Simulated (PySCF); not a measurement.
**Solver options tried on Sr**

The same problem is solved with other solver options, one edit a run.

Program: PySCF 2.14.0. Level of theory: each script names its method and basis. These are calculated values, not measurements.

### 1 The atom

Sr: 1 atom, charge 0, spin multiplicity 1.

### 2 The base run

File input.py:

```python
from pyscf import gto, scf, mcscf

mol = gto.M(
    atom='Sr 0 0 0',
    basis='x2c-tzvpall',
    charge=0,
    spin=0,
    verbose=4,
)
mf = scf.RHF(mol)
mf = mf.sfx2c1e()
mf.kernel()
mc = mcscf.CASCI(mf, 5, 4)
mc.kernel()
mc.analyze()
mf.dip_moment()
print('orbital energies (hartree):', mf.mo_energy[..., max(0, mol.nelec[1]-3):mol.nelec[0]+3].round(4))
```

On the command line:

```bash
OMP_NUM_THREADS=1 python input.py
```

The log of this run is left out.

In short: E(SCF) = -3177.348356 Eh, 6 cycles, E(CAS) − E(SCF) = -0.01044 Eh.

### 3 Smearing width 0.005 hartree

Edit 1 changes smearing width: none → 0.005 hartree; step after the SCF: casci → none.

Changes to input.py since step 2:

```diff
@@ -1,2 +1,2 @@
-from pyscf import gto, scf, mcscf
+from pyscf import gto, scf
 
@@ -11,6 +11,4 @@
 mf = mf.sfx2c1e()
+mf = scf.addons.smearing_(mf, sigma=0.005, method='fermi')
 mf.kernel()
-mc = mcscf.CASCI(mf, 5, 4)
-mc.kernel()
-mc.analyze()
 mf.dip_moment()
```

On the command line:

```bash
OMP_NUM_THREADS=1 python input.py
```

Standard output:

```text
PySCF version 2.14.0

[INPUT] verbose = 4
[INPUT] num. atoms = 1
[INPUT] num. electrons = 38
[INPUT] charge = 0
[INPUT] spin (= nelec alpha-beta = 2S) = 0
[INPUT] symmetry False subgroup None
[INPUT] Mole.unit = angstrom
[INPUT] Symbol           X                Y                Z      unit          X                Y                Z       unit  Magmom
[INPUT]  1 Sr     0.000000000000   0.000000000000   0.000000000000 AA    0.000000000000   0.000000000000   0.000000000000 Bohr   0.0

nuclear repulsion = 0
number of shells = 4
number of NR pGTOs = 142
number of NR cGTOs = 63
basis = x2c-tzvpall
ecp = {}

******** <class 'pyscf.scf.smearing.SmearingsfX2C1eRHF'> ********
method = SmearingsfX2C1eRHF
initial guess = minao
damping factor = 0
level_shift factor = 0
DIIS = <class 'pyscf.scf.diis.CDIIS'>
diis_start_cycle = 1
diis_space = 8
diis_damp = 0
SCF conv_tol = 1e-09
SCF conv_tol_grad = None
SCF max_cycles = 50
direct_scf = True
direct_scf_tol = 1e-13

******** <class 'pyscf.x2c.sfx2c1e.SpinFreeX2CHelper'> ********
approx = 1e
xuncontract = 1
Set gradient conv threshold to 3.16228e-05
Initial guess from minao.
init E= -3177.33952961785
    sigma = 0.005  Optimized mu = -0.079857790589  entropy = 2.08150717867e-07
    Total E(T) = -3177.34831921878  Free energy = -3177.34831921982  E0 = -3177.3483192193
cycle= 1 E= -3177.34831921878  delta_E= -0.00879  |g|= 0.00983  |ddm|= 0.298
    sigma = 0.005  Optimized mu = -0.0813471137639  entropy = 2.03165320256e-07
    Total E(T) = -3177.34835214801  Free energy = -3177.34835214903  E0 = -3177.34835214852
cycle= 2 E= -3177.34835214801  delta_E= -3.29e-05  |g|= 0.00182  |ddm|= 0.0686
    sigma = 0.005  Optimized mu = -0.08174059891  entropy = 2.03682017112e-07
    Total E(T) = -3177.34835515129  Free energy = -3177.34835515231  E0 = -3177.3483551518
cycle= 3 E= -3177.34835515129  delta_E= -3e-06  |g|= 0.000588  |ddm|= 0.0189
    sigma = 0.005  Optimized mu = -0.0819129326666  entropy = 2.04200458211e-07
    Total E(T) = -3177.34835565419  Free energy = -3177.34835565521  E0 = -3177.3483556547
cycle= 4 E= -3177.34835565419  delta_E= -5.03e-07  |g|= 0.000177  |ddm|= 0.00866
    sigma = 0.005  Optimized mu = -0.0819744075454  entropy = 2.04450487307e-07
    Total E(T) = -3177.34835569838  Free energy = -3177.34835569941  E0 = -3177.3483556989
cycle= 5 E= -3177.34835569838  delta_E= -4.42e-08  |g|= 2.58e-05  |ddm|= 0.00305
    sigma = 0.005  Optimized mu = -0.0819743815294  entropy = 2.04484325754e-07
    Total E(T) = -3177.3483556985  Free energy = -3177.34835569952  E0 = -3177.34835569901
cycle= 6 E= -3177.3483556985  delta_E= -1.17e-10  |g|= 1.23e-06  |ddm|= 9.88e-05
    sigma = 0.005  Optimized mu = -0.0819744085066  entropy = 2.04483990046e-07
    Total E(T) = -3177.3483556985  Free energy = -3177.34835569953  E0 = -3177.34835569901
Extra cycle  E= -3177.3483556985  delta_E= -1.82e-12  |g|= 3.56e-07  |ddm|= 1.28e-06
converged SCF energy = -3177.3483556985
Dipole moment(X, Y, Z, Debye):  0.00000,  0.00000, -0.00000
orbital energies (hartree): [-1.0952 -1.0952 -0.1812  0.0228  0.0228  0.0228]
```

It took 2.5 s on 1 thread of Intel Xeon Platinum 8375C at 2.90GHz, shared host.

This run: E(SCF) = -3177.348356 Eh (no change), 6 cycles.

The energy is that at the smeared occupations, without the entropy term.

(Part 1 of 3 ends here.)
